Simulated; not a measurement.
# Zr3Ru: one candidate structure

Aim: relax Zr3Ru from this start, Li3N type (P6/mmm, No. 191), and see where it ends.

Computed with an electronic-structure code (DFT r2SCAN, scalar-relativistic, plane waves, PAW, unless a step's input says otherwise).

### 1 The starting structure

The structure is hexagonal, space group P6/mmm (No. 191). Conventional cell: a = 4.134 Å, b = 4.134 Å, c = 4.363 Å, α = 90.00°, β = 90.00°, γ = 120.00°. Zr (site symmetry 6/mmm) is surrounded by 2 Ru at 2.18 Å. Zr (site symmetry -6m2) is surrounded by 3 Zr at 2.39 Å and 3 Ru at 2.39 Å. Ru (site symmetry 6/mmm) is surrounded by 8 Zr at 2.18 to 2.39 Å.

As a file:

```
CELL_PARAMETERS angstrom
4.13416 0.00000 0.00000
-2.06708 3.58029 0.00000
0.00000 0.00000 4.36318
ATOMIC_POSITIONS crystal
Zr 0.00000 0.00000 0.50000
Zr 0.33333 0.66667 0.00000
Zr 0.66667 0.33333 0.00000
Ru 0.00000 0.00000 0.00000
```

### 2 A first look at the start

The input, input.yaml:

```yaml
crystal:
  lattice:
    - [4.1341630142, 0.0, 0.0]
    - [-2.0670815071, 3.5802901938, 0.0]
    - [0.0, 0.0, 4.363180055]
  atoms:
    - { symbol: Zr, position: [0.0, 0.0, 0.5] }
    - { symbol: Zr, position: [0.3333333333, 0.6666666667, 0.0] }
    - { symbol: Zr, position: [0.6666666667, 0.3333333333, 0.0] }
    - { symbol: Ru, position: [0.0, 0.0, 0.0] }
basis:
  ecutwfc: 500
kpoints:
  mp_grid: { grid: [6, 6, 4] }
hamiltonian:
  xc: r2scan
scf:
  occupations: { method: gaussian, width: 0.1 }
  lower_state_search: "off"
output:
  forces: true
  stress: true
  eigenvalues: true
```

Started as:

```console
$ dft run input.yaml --threads 1 --pin off --max-ram 2560MiB --backend cpu --events-out ev --progress --plain --runs-dir out
```

Standard output, cut to the lines that bear on the results:

```text
[...]
SCF converged after 8 iterations
Free energy (F): -18466.873428 eV
[...]
E sigma→0 (E₀):  -18466.868280 eV
Entropy (-TS):   -0.010296 eV (-2.574 meV/atom)
Fermi energy:    20.571371 eV
[...]
--- Forces (eV/Å), atoms counted from 1 ---
  atom   1  Zr     0.00000000     0.00000000     0.00000000
  atom   2  Zr     0.00000000    -0.00000000     0.00000000
  atom   3  Zr    -0.00000000     0.00000000     0.00000000
  atom   4  Ru     0.00000000     0.00000000     0.00000000
[...]
--- Stress (GPa, compression-positive) ---
      101.496886       0.000000       0.000000
        0.000000     101.496886       0.000000
        0.000000       0.000000      83.298164
  P = ⅓ Tr σ = 95.4306 GPa (954.306 kbar)
--- Band table (eV; the first three rows and the last of 21) ---
[...]
```

It took 5.3 s on 1 thread of Intel Xeon Platinum 8488C (Sapphire Rapids), shared host; peak memory 0.55 GiB.

The probe gives pressure 95.4 GPa, largest force 0.00 eV/Å, gap on this mesh none (metal). Stress or forces are large, so a loose relaxation on a coarse mesh comes first.

### 3 Coarse relaxation

input.yaml: that of step 2 with these lines changed.

```diff
@@ -23 +23,6 @@
   eigenvalues: true
+relax:
+  adjacent_minimum: "off"
+  f_tol: 0.04
+  max_steps: 70
+  cell: { stress_tol: 0.4 }
```

Started as:

```console
$ dft run input.yaml --threads 1 --pin off --max-ram 2560MiB --backend cpu --events-out ev --progress --plain --runs-dir out
```

Standard output:

```text
Warning: RAYON_NUM_THREADS=1 ignored (pool sized by the plan → 1); use --threads N
Engine: dft, x86_64-unknown-linux-gnu
Pseudopotentials: kind: paw
Pseudopotential: Zr, paw, valence charge 12, recommended cutoff 500 eV (meta_gga), Zr.paw
Pseudopotential: Ru, paw, valence charge 16, recommended cutoff 500 eV (meta_gga), Ru.paw
Functional definition: r2SCAN
  parameter k0 = 0.174
  parameter k1 = 0.065
  parameter a1 = 4.9479
  exchange = r2scan_x(k0 = k0, k1 = k1, a1 = a1)
  correlation = r2scan_c
Crystal: 4 atoms, lattice volume = 64.582 Å³
Basis set: ecut = 500 eV, 1629 PW (Γ), exchange–correlation on 128×128×128 points (64 copies of the dense FFT grid, shifted against one another)
Bands: 32, of which v1, the nominal top of the filled ones, is band 26 counted from 1 (25 counted from 0)
Symmetry: 24 space group operations
Space group: P6/mmm (ITA 191), of the structure as read, at distance tolerance 4.0e-5 Å
k-points: 21 of 144
Non-local potential: Zr, projectors of the file, l = 0: 3, l = 1: 2, l = 2: 2, l = 3: 2
Non-local potential: Ru, projectors of the file, l = 0: 3, l = 1: 2, l = 2: 2, l = 3: 1
PAW form: soft (Blöchl's): semilocal exchange-correlation on the pseudo side does not see the compensation charge
PAW frozen core: Zr, regenerated for the run's functional (the file was generated under x = pbe(κ = 0.804, μ = 0.2195149727645171), c = pbe(β = 0.06672455060314922))
PAW frozen core: Ru, regenerated for the run's functional (the file was generated under x = pbe(κ = 0.804, μ = 0.2195149727645171), c = pbe(β = 0.06672455060314922))
PAW one-centre angular grid: Zr, 590 points (default); XC on 160 Gauss nodes
PAW one-centre angular grid: Ru, 590 points (default); XC on 160 Gauss nodes
Initial density: superposition of atomic densities (neutral atoms: chi_scale 0, normalization atom), corrected by the library's trained network
Initial wavefunctions: pseudopotential atomic-orbital guess
Functional: x = r2scan, c = r2scan; τ floored in thin density (d = 2e-4 eV/Å³)
SCF iter   1: F=-18466.002626 eV  HF=-18466.909949 eV  |F-HF|=9.07e-1  |Δ(HF+E_count)|=         —  Δρ=3.48e-2  dr2=1.19e0  dr2_τ=2.56e-1  ethr=1.77e-3  ⟨swp⟩=6.0  Hψ=2733  notcnv=0
preconditioner: auto → Kerker (q_TF=auto, 2.632 Å⁻¹)  [metal: Δε(μ)=0.052 eV  Ē_g=5.705 eV  σ=0.100 eV  W_gap=0.28  n_scr=20 (ndim 8)  ℏωp=20.7 eV  f_vac=0.000  D(μ)=1.42/eV (n_scr^D=8)]
SCF iter   2: F=-18466.859937 eV  HF=-18466.828569 eV  |F-HF|=3.14e-2  |Δ(HF+E_count)|=   8.14e-2  Δρ=1.19e-2  dr2=5.23e-2  dr2_τ=5.14e-2  ethr=1.77e-3  ⟨swp⟩=2.0  Hψ=1209  notcnv=0  defer=22
SCF iter   3: F=-18466.869504 eV  HF=-18466.857890 eV  |F-HF|=1.16e-2  |Δ(HF+E_count)|=   2.93e-2  Δρ=6.92e-3  dr2=1.88e-2  dr2_τ=9.87e-4  ethr=1.01e-4  ⟨swp⟩=2.2  Hψ=1125  notcnv=0  defer=22
SCF iter   4: F=-18466.873110 eV  HF=-18466.873016 eV  |F-HF|=9.40e-5  |Δ(HF+E_count)|=   1.51e-2  Δρ=1.11e-3  dr2=9.55e-4  dr2_τ=5.16e-5  ethr=3.62e-5  ⟨swp⟩=2.0  Hψ=1277  notcnv=0  defer=22
SCF iter   5: F=-18466.873421 eV  HF=-18466.873387 eV  |F-HF|=3.38e-5  |Δ(HF+E_count)|=   3.71e-4  Δρ=2.88e-4  dr2=4.40e-5  dr2_τ=1.37e-5  ethr=1.84e-6  ⟨swp⟩=2.1  Hψ=992  notcnv=0  defer=22
SCF iter   6: F=-18466.873425 eV  HF=-18466.873425 eV  |F-HF|=1.23e-7  |Δ(HF+E_count)|=   3.80e-5  Δρ=8.48e-5  dr2=6.75e-6  dr2_τ=6.92e-7  ethr=8.46e-8  ⟨swp⟩=2.0  Hψ=1165  notcnv=0  defer=22
SCF iter   7: F=-18466.873428 eV  HF=-18466.873428 eV  |F-HF|=2.92e-8  |Δ(HF+E_count)|=   2.74e-6  Δρ=2.05e-5  dr2=3.42e-7  dr2_τ=8.78e-8  ethr=1.30e-8  ⟨swp⟩=2.2  Hψ=952  notcnv=0  defer=22
SCF iter   8: F=-18466.873428 eV  HF=-18466.873428 eV  |F-HF|=3.16e-8  |Δ(HF+E_count)|=   1.43e-7  Δρ=7.77e-6  dr2=7.25e-8  dr2_τ=3.59e-9  ethr=1.92e-10  ⟨swp⟩=10.0  Hψ=3026  notcnv=0
SCF 1 converged in 8 iterations: F = -18466.873428 eV  dr2 = 7.25e-8
relax step   1: F+E_penalty+E_count = -18466.87342808 eV  Δ(F+E_penalty+E_count) = +0.000e0 eV  max|allowed force component| = 2.776e-17 eV/Å  Δτ_max = 0.0000 Å  P = +95.431 GPa  Ω = 64.582 Å³  (8 SCF iters, dr2 threshold 1.00e-7 eV, accepted)
Crystal: 4 atoms, lattice volume = 74.135 Å³
Basis set: ecut = 500 eV, 1883 PW (Γ), exchange–correlation on 128×128×128 points (64 copies of the dense FFT grid, shifted against one another)
Initial density: handed on by an earlier stage of this run
Initial wavefunctions: those handed on with the density
iter 1 solved again at ethr=1.16e-3 eV; its pass at ethr=3.10e-3 eV (dr2=6.04e-1 eV) is discarded
SCF iter   1: F=-18470.656515 eV  HF=-18469.566727 eV  |F-HF|=1.09e0  |Δ(HF+E_count)|=         —  Δρ=1.93e-2  dr2=6.09e-1  dr2_τ=1.26e0  ethr=1.16e-3  ⟨swp⟩=1.0  Hψ=3870  notcnv=0
preconditioner: auto → Kerker (q_TF=auto, 2.572 Å⁻¹)  [metal: Δε(μ)=0.026 eV  Ē_g=4.978 eV  σ=0.100 eV  W_gap=0.14  n_scr=20 (ndim 8)  ℏωp=19.3 eV  f_vac=0.000  D(μ)=3.79/eV (n_scr^D=28)]
SCF iter   2: F=-18471.086447 eV  HF=-18471.142450 eV  |F-HF|=5.60e-2  |Δ(HF+E_count)|=    1.58e0  Δρ=1.09e-2  dr2=1.02e-1  dr2_τ=2.99e-2  ethr=1.16e-3  ⟨swp⟩=2.2  Hψ=1342  notcnv=0
SCF iter   3: F=-18471.134069 eV  HF=-18471.141683 eV  |F-HF|=7.61e-3  |Δ(HF+E_count)|=   7.68e-4  Δρ=4.86e-3  dr2=2.10e-2  dr2_τ=1.26e-3  ethr=1.96e-4  ⟨swp⟩=1.7  Hψ=991  notcnv=0  defer=2
SCF iter   4: F=-18471.138729 eV  HF=-18471.140647 eV  |F-HF|=1.92e-3  |Δ(HF+E_count)|=   1.04e-3  Δρ=1.79e-3  dr2=4.10e-3  dr2_τ=4.14e-4  ethr=4.03e-5  ⟨swp⟩=2.2  Hψ=1276  notcnv=0  defer=2
SCF iter   5: F=-18471.140258 eV  HF=-18471.140415 eV  |F-HF|=1.57e-4  |Δ(HF+E_count)|=   2.31e-4  Δρ=6.51e-4  dr2=4.32e-4  dr2_τ=2.14e-5  ethr=7.88e-6  ⟨swp⟩=2.4  Hψ=1103  notcnv=0  defer=2
SCF iter   6: F=-18471.140410 eV  HF=-18471.140431 eV  |F-HF|=2.09e-5  |Δ(HF+E_count)|=   1.56e-5  Δρ=1.43e-4  dr2=4.52e-5  dr2_τ=1.52e-6  ethr=8.30e-7  ⟨swp⟩=2.2  Hψ=1070  notcnv=0  defer=2
SCF iter   7: F=-18471.140430 eV  HF=-18471.140430 eV  |F-HF|=1.47e-7  |Δ(HF+E_count)|=   2.13e-7  Δρ=4.52e-5  dr2=2.04e-6  dr2_τ=1.58e-7  ethr=8.68e-8  ⟨swp⟩=2.0  Hψ=922  notcnv=0  defer=3
SCF iter   8: F=-18471.140431 eV  HF=-18471.140431 eV  |F-HF|=1.13e-8  |Δ(HF+E_count)|=   1.53e-7  Δρ=1.63e-5  dr2=1.98e-7  dr2_τ=8.97e-9  ethr=7.69e-10  ⟨swp⟩=9.5  Hψ=3102  notcnv=0
SCF 2 converged in 8 iterations: F = -18471.140431 eV  dr2 = 1.98e-7
relax step   2: F+E_penalty+E_count = -18471.14043063 eV  Δ(F+E_penalty+E_count) = -4.267e0 eV  max|allowed force component| = 2.776e-17 eV/Å  Δτ_max = 0.0000 Å  P = +51.341 GPa  Ω = 74.135 Å³  energy of the carried Pulay correction = -5.675e-3 eV  (8 SCF iters, dr2 threshold 4.00e-7 eV, accepted)
Crystal: 4 atoms, lattice volume = 84.467 Å³
Basis set: ecut = 500 eV, 2135 PW (Γ), exchange–correlation on 128×128×128 points (64 copies of the dense FFT grid, shifted against one another)
iter 1 solved again at ethr=1.10e-3 eV; its pass at ethr=3.10e-3 eV (dr2=5.71e-1 eV) is discarded
SCF iter   1: F=-18473.012710 eV  HF=-18472.105549 eV  |F-HF|=9.07e-1  |Δ(HF+E_count)|=         —  Δρ=1.69e-2  dr2=5.77e-1  dr2_τ=1.02e0  ethr=1.10e-3  ⟨swp⟩=1.0  Hψ=3708  notcnv=0
preconditioner: auto → Kerker (q_TF=auto, 2.516 Å⁻¹)  [metal: Δε(μ)=0.068 eV  Ē_g=4.383 eV  σ=0.100 eV  W_gap=0.37  n_scr=20 (ndim 8)  ℏωp=18.1 eV  f_vac=0.000  D(μ)=4.22/eV (n_scr^D=28)]
SCF iter   2: F=-18473.406604 eV  HF=-18473.474317 eV  |F-HF|=6.77e-2  |Δ(HF+E_count)|=    1.37e0  Δρ=1.02e-2  dr2=1.08e-1  dr2_τ=3.24e-2  ethr=1.10e-3  ⟨swp⟩=2.2  Hψ=1341  notcnv=0
SCF iter   3: F=-18473.466350 eV  HF=-18473.472791 eV  |F-HF|=6.44e-3  |Δ(HF+E_count)|=   1.53e-3  Δρ=4.22e-3  dr2=1.98e-2  dr2_τ=8.78e-4  ethr=2.07e-4  ⟨swp⟩=1.7  Hψ=990  notcnv=0
SCF iter   4: F=-18473.470797 eV  HF=-18473.472451 eV  |F-HF|=1.65e-3  |Δ(HF+E_count)|=   3.40e-4  Δρ=1.50e-3  dr2=4.20e-3  dr2_τ=4.33e-4  ethr=3.81e-5  ⟨swp⟩=2.8  Hψ=1265  notcnv=0
SCF iter   5: F=-18473.472353 eV  HF=-18473.472468 eV  |F-HF|=1.15e-4  |Δ(HF+E_count)|=   1.70e-5  Δρ=7.78e-4  dr2=6.93e-4  dr2_τ=3.01e-5  ethr=8.08e-6  ⟨swp⟩=1.8  Hψ=788  notcnv=0
SCF iter   6: F=-18473.472501 eV  HF=-18473.472579 eV  |F-HF|=7.86e-5  |Δ(HF+E_count)|=   1.12e-4  Δρ=2.92e-4  dr2=1.33e-4  dr2_τ=8.33e-6  ethr=1.33e-6  ⟨swp⟩=2.3  Hψ=1243  notcnv=0
SCF iter   7: F=-18473.472578 eV  HF=-18473.472580 eV  |F-HF|=2.20e-6  |Δ(HF+E_count)|=   8.69e-7  Δρ=7.95e-5  dr2=9.71e-6  dr2_τ=8.58e-7  ethr=2.56e-7  ⟨swp⟩=2.0  Hψ=1067  notcnv=0
SCF iter   8: F=-18473.472582 eV  HF=-18473.472583 eV  |F-HF|=6.41e-7  |Δ(HF+E_count)|=   2.43e-6  Δρ=3.42e-5  dr2=1.47e-6  dr2_τ=5.97e-8  ethr=1.87e-8  ⟨swp⟩=2.0  Hψ=857  notcnv=0  defer=2
SCF iter   9: F=-18473.472583 eV  HF=-18473.472583 eV  |F-HF|=3.74e-9  |Δ(HF+E_count)|=   2.32e-7  Δρ=5.39e-6  dr2=2.53e-8  dr2_τ=2.41e-9  ethr=7.69e-10  ⟨swp⟩=7.7  Hψ=2611  notcnv=0
SCF 3 converged in 9 iterations: F = -18473.472583 eV  dr2 = 2.53e-8
relax step   3: F+E_penalty+E_count = -18473.47258302 eV  Δ(F+E_penalty+E_count) = -2.332e0 eV  max|allowed force component| = 5.551e-17 eV/Å  Δτ_max = 0.0000 Å  P = +23.206 GPa  Ω = 84.467 Å³  energy of the carried Pulay correction = -1.099e-2 eV  (9 SCF iters, dr2 threshold 4.00e-7 eV, accepted)
[... 14 lines left out ...]
relax step   4: F+E_penalty+E_count = -18474.40757714 eV  Δ(F+E_penalty+E_count) = -9.350e-1 eV  max|allowed force component| = 1.110e-16 eV/Å  Δτ_max = 0.0000 Å  P = +5.504 GPa  Ω = 95.085 Å³  energy of the carried Pulay correction = -1.572e-2 eV  (9 SCF iters, dr2 threshold 4.00e-7 eV, accepted)
[... 13 lines left out ...]
relax step   5: F+E_penalty+E_count = -18474.49587483 eV  Δ(F+E_penalty+E_count) = -8.830e-2 eV  max|allowed force component| = 7.401e-17 eV/Å  Δτ_max = 0.0000 Å  P = +0.807 GPa  Ω = 99.040 Å³  energy of the carried Pulay correction = -1.730e-2 eV  (8 SCF iters, dr2 threshold 4.00e-7 eV, accepted)
[... 10 lines left out ...]
relax step   6: F+E_penalty+E_count = -18474.50485108 eV  Δ(F+E_penalty+E_count) = -8.976e-3 eV  max|allowed force component| = 6.476e-17 eV/Å  Δτ_max = 0.0000 Å  P = +0.510 GPa  Ω = 99.325 Å³  energy of the carried Pulay correction = -1.737e-2 eV  (6 SCF iters, dr2 threshold 4.00e-7 eV, accepted)
[... 11 lines left out ...]
relax step   7: F+E_penalty+E_count = -18474.50573717 eV  Δ(F+E_penalty+E_count) = -8.861e-4 eV  max|allowed force component| = 1.850e-17 eV/Å  Δτ_max = 0.0000 Å  P = -0.020 GPa  Ω = 99.834 Å³  energy of the carried Pulay correction = -1.756e-2 eV  (6 SCF iters, dr2 threshold 4.00e-7 eV, accepted)
Basis set: ecut = 500 eV, 2543 PW (Γ), exchange–correlation on 144×144×144 points (64 copies of the dense FFT grid, shifted against one another)
Initial wavefunctions: pseudopotential atomic-orbital guess (no wavefunctions were taken with the density)
iter 1 solved again at ethr=5.03e-7 eV; its pass at ethr=3.10e-3 eV (dr2=2.61e-4 eV) is discarded
SCF iter   1: F=-18474.536845 eV  HF=-18474.532948 eV  |F-HF|=3.90e-3  |Δ(HF+E_count)|=         —  Δρ=1.51e-3  dr2=2.56e-4  dr2_τ=1.59e-3  ethr=5.03e-7  ⟨swp⟩=3.2  Hψ=4201  notcnv=0
preconditioner: auto → Kerker (q_TF=auto, 2.447 Å⁻¹)  [metal: Δε(μ)=0.019 eV  Ē_g=3.750 eV  σ=0.100 eV  W_gap=0.11  n_scr=20 (ndim 8)  ℏωp=16.6 eV  f_vac=0.000  D(μ)=5.15/eV (n_scr^D=58)]
SCF iter   2: F=-18474.536874 eV  HF=-18474.535778 eV  |F-HF|=1.10e-3  |Δ(HF+E_count)|=   2.83e-3  Δρ=8.08e-4  dr2=7.34e-5  dr2_τ=1.22e-4  ethr=4.92e-7  ⟨swp⟩=2.8  Hψ=1259  notcnv=0
SCF iter   3: F=-18474.536880 eV  HF=-18474.536886 eV  |F-HF|=5.80e-6  |Δ(HF+E_count)|=   1.11e-3  Δρ=7.07e-5  dr2=7.86e-6  dr2_τ=1.00e-6  ethr=1.41e-7  ⟨swp⟩=2.0  Hψ=1159  notcnv=0
SCF iter   4: F=-18474.536884 eV  HF=-18474.536883 eV  |F-HF|=5.41e-7  |Δ(HF+E_count)|=   2.19e-6  Δρ=2.38e-5  dr2=2.42e-7  dr2_τ=1.18e-7  ethr=1.51e-8  ⟨swp⟩=2.0  Hψ=878  notcnv=0
SCF iter   5: F=-18474.536887 eV  HF=-18474.536887 eV  |F-HF|=1.08e-8  |Δ(HF+E_count)|=   3.48e-6  Δρ=6.39e-6  dr2=5.27e-8  dr2_τ=9.83e-9  ethr=4.66e-10  ⟨swp⟩=2.0  Hψ=1223  notcnv=0
SCF iter   6: F=-18474.536887 eV  HF=-18474.536887 eV  |F-HF|=7.49e-9  |Δ(HF+E_count)|=   2.89e-8  Δρ=3.46e-6  dr2=2.08e-8  dr2_τ=1.63e-9  ethr=1.01e-10  ⟨swp⟩=2.0  Hψ=881  notcnv=0
SCF iter   7: F=-18474.536887 eV  HF=-18474.536887 eV  |F-HF|=6.95e-10  |Δ(HF+E_count)|=   3.61e-9  Δρ=9.78e-7  dr2=2.58e-9  dr2_τ=1.05e-10  ethr=4.00e-11  ⟨swp⟩=2.1  Hψ=886  notcnv=0
SCF iter   8: F=-18474.536887 eV  HF=-18474.536887 eV  |F-HF|=2.18e-11  |Δ(HF+E_count)|=  2.00e-10  Δρ=2.78e-7  dr2=1.70e-10  dr2_τ=1.67e-11  ethr=4.92e-12  ⟨swp⟩=4.0  Hψ=2048  notcnv=0
SCF 8 converged in 8 iterations: F = -18474.536887 eV  dr2 = 1.70e-10
relax step   8: F+E_penalty+E_count = -18474.53688696 eV  Δ(F+E_penalty+E_count) = -3.115e-2 eV  max|allowed force component| = 1.850e-17 eV/Å  Δτ_max = 0.0000 Å  P = +0.136 GPa  Ω = 99.834 Å³  stress off target by 1.75e-1 GPa  SCF on the basis re-selected at this cell (its energy is not comparable with the rows above)  (8 SCF iters)
basis re-selected at this cell: Δ(F+E_penalty+E_count) = -3.115e-2 eV, ΔP = +0.155 GPa vs the last step (what re-selecting the basis moved, of the pressure what is left beyond the Pulay correction that the steps carried, after the strain that the cell walked since its last selection, with what the two solves' SCF thresholds leave and, on support functions, any second-order correction that the steps lacked; it is no measure of the basis error at this ecutwfc). The dense FFT grid was sized anew with the basis: this SCF ran on 36×36×36 points, the steps before it on 32×32×32, so part of this shift can come from that change (see relax.cell in the input reference). This SCF's stress stands 1.75e-1 GPa from its target on what of the cell is left free (relax.cell.stress_tol is 4.00e-1 GPa) and its largest allowed force component is 1.85e-17 eV/Å (relax.f_tol is 4.00e-2 eV/Å): within both
SCF converged after 8 iterations
Free energy (F): -18474.536887 eV
Harris-Foulkes:  -18474.536887 eV  (|F-HF|=2.18e-11)
Internal energy: -18474.511161 eV  (E = F + TS)
E sigma→0 (E₀):  -18474.524024 eV
Entropy (-TS):   -0.025726 eV (-6.432 meV/atom)
Fermi energy:    12.538651 eV
--- Per-component energies (eV) ---
  E_band       = -624.231191
  E_kinetic    = 1512.937832
  E_local      = -4914.215883  (includes V_loc(G=0)·N_el)
  E_nonlocal   = 585.185445
  E_hartree    = 1753.518907
  E_xc         = -649.243243
  E_vxc        = -898.239159  (∫ρ·V_xc dr)
  E_paw        = -12393.386110  (= ΣΔE_a)
  E_vpaw       = -473.768505  (= ΣTr[D̂ρ^β])
  E_aug_tail   = 0.000095  (compensation charges beyond the density's cutoff)
  E_vtau       = 56.830672  (kinetic-family band-sum trace: ∫τ·v_τ [+ j·A + Jᵃ·Aᵃ] dr)
  E_ewald      = -4368.503024
  E_core_change = -0.805181  (= ΣΔE_core)
  E_smearing   = -0.025726  (= −TS)
  E_closure    = 0.000000  (closes the sum)
  Σ components = -18474.536887   (vs F -18474.536887, Δ=0.00e0)
--- Forces (eV/Å), atoms counted from 1 ---
  atom   1  Zr     0.00000000    -0.00000000     0.00000000
  atom   2  Zr    -0.00000000    -0.00000000     0.00000000
  atom   3  Zr    -0.00000000     0.00000000     0.00000000
  atom   4  Ru     0.00000000    -0.00000000     0.00000000
  max |Σ_I F_I| component: 3.70e-17 eV/Å
--- Stress (GPa, compression-positive) ---
        0.175146      -0.000000       0.000000
        0.000000       0.175146       0.000000
        0.000000       0.000000       0.056929
  P = ⅓ Tr σ = 0.1357 GPa (1.357 kbar)
--- Band table (eV; the first three rows and the last of 21) ---
  k-point 0: bands = ["-62.1247", "-38.7199", "-38.2419", "-37.9210", "-31.7006", "-31.3172", "-31.3172", "-16.0397", "-16.0397", "-16.0285", "-16.0285", "-15.9603", "-15.5822", "-15.3095", "-14.9826", "-14.9826", "6.7271", "8.2734", "8.7989", "8.7989", "10.3094", "10.4138", "10.4138", "11.9144", "11.9144", "12.5522", "12.5522", "13.1828", "13.1828", "14.1985", "14.1985", "14.3320"]
  k-point 1: bands = ["-62.1245", "-38.7354", "-38.2420", "-37.9209", "-31.6541", "-31.3170", "-31.3170", "-16.0634", "-16.0394", "-16.0394", "-16.0307", "-16.0307", "-15.5994", "-15.3114", "-14.9841", "-14.9841", "7.1345", "9.0312", "9.2128", "9.2128", "10.3740", "10.4883", "10.4883", "11.6318", "11.6318", "11.7840", "11.7840", "13.5598", "13.6322", "13.6322", "14.6818", "14.6818"]
  k-point 2: bands = ["-62.1244", "-38.7508", "-38.2422", "-37.9209", "-31.6074", "-31.3168", "-31.3168", "-16.1701", "-16.0391", "-16.0391", "-16.0330", "-16.0330", "-15.6116", "-15.3132", "-14.9857", "-14.9857", "7.5754", "9.6638", "9.8900", "9.8900", "10.6152", "10.6152", "11.0417", "11.0568", "11.0568", "11.3040", "11.3040", "13.4870", "13.7203", "13.7203", "13.7936", "15.1090"]
  k-point 20: bands = ["-62.1243", "-38.7506", "-38.0869", "-38.0869", "-31.6073", "-31.3107", "-31.3107", "-16.2652", "-16.0917", "-16.0470", "-16.0470", "-15.5085", "-15.5085", "-15.4553", "-15.4553", "-14.8274", "8.9134", "8.9183", "8.9183", "9.3973", "9.3973", "10.1333", "11.3177", "11.3177", "11.4102", "12.7578", "12.7578", "13.8419", "13.9552", "14.1266", "14.1266", "14.4490"]
--- Relaxed structure (7 steps of the walk, 7 accepted, 1 SCFs on fresh bases) ---
  F+E_penalty+E_count = -18474.53688696 eV   max|allowed force component| = 1.850e-17 eV/Å   (the final SCF, on the basis selected at the relaxed cell)
  cell:  # Å, volume = 99.8337 Å³
    - [4.862134828624037, 0.0, 0.0]
    - [-2.4310674143120186, 4.210732278213514, 0.0]
    - [0.0, 0.0, 4.876325487804235]
  atoms:
    - { symbol: Zr, position: [-5.3568572673602984e-36, -8.545173151293803e-36, 0.49999999999999994] }
    - { symbol: Zr, position: [0.3333333333333333, 0.6666666666666667, 0.0] }
    - { symbol: Zr, position: [0.6666666666666667, 0.33333333333333326, 0.0] }
    - { symbol: Ru, position: [-1.8379752531843838e-35, -1.4092531459346825e-34, 0.0] }
```

Wall time 54 s (1 thread of Intel Xeon Platinum 8488C (Sapphire Rapids), shared host); peak memory 0.65 GiB.

The steps of the relaxation:

| step | energy from step 1 (eV/cell) | largest force component (eV/Å) | pressure (GPa) | volume (Å³) |
| --- | --- | --- | --- | --- |
| 1 | 0.0000 | 0.0000 | 95.43 | 64.58 |
| 2 | -4.2670 | 0.0000 | 51.34 | 74.14 |
| 3 | -6.5992 | 0.0000 | 23.21 | 84.47 |
| 4 | -7.5341 | 0.0000 | 5.50 | 95.08 |
| 5 | -7.6224 | 0.0000 | 0.81 | 99.04 |
| 6 | -7.6314 | 0.0000 | 0.51 | 99.33 |
| 7 | -7.6323 | 0.0000 | -0.02 | 99.83 |
| 8 | -7.6635 | 0.0000 | 0.14 | 99.83 |

Step 1 is the start. Step 8 repeats the geometry before it on a plane-wave basis chosen anew for that cell, so its energy need not be comparable with the rows above.

|  | before | after | change |
| --- | --- | --- | --- |
| a (Å) | 4.134 | 4.862 | +17.6 % |
| b (Å) | 4.134 | 4.862 | +17.6 % |
| c (Å) | 4.363 | 4.876 | +11.8 % |
| volume (Å³/atom) | 16.15 | 24.96 | +54.6 % |
| shortest distance (Å) | 2.182 | 2.438 | +11.8 % |
| space group (0.01 Å) | P6/mmm | P6/mmm | same |

The run keeps the 24 symmetry operations of the start, so it could not have lowered the symmetry.

(Continued in part 2 of 2.)
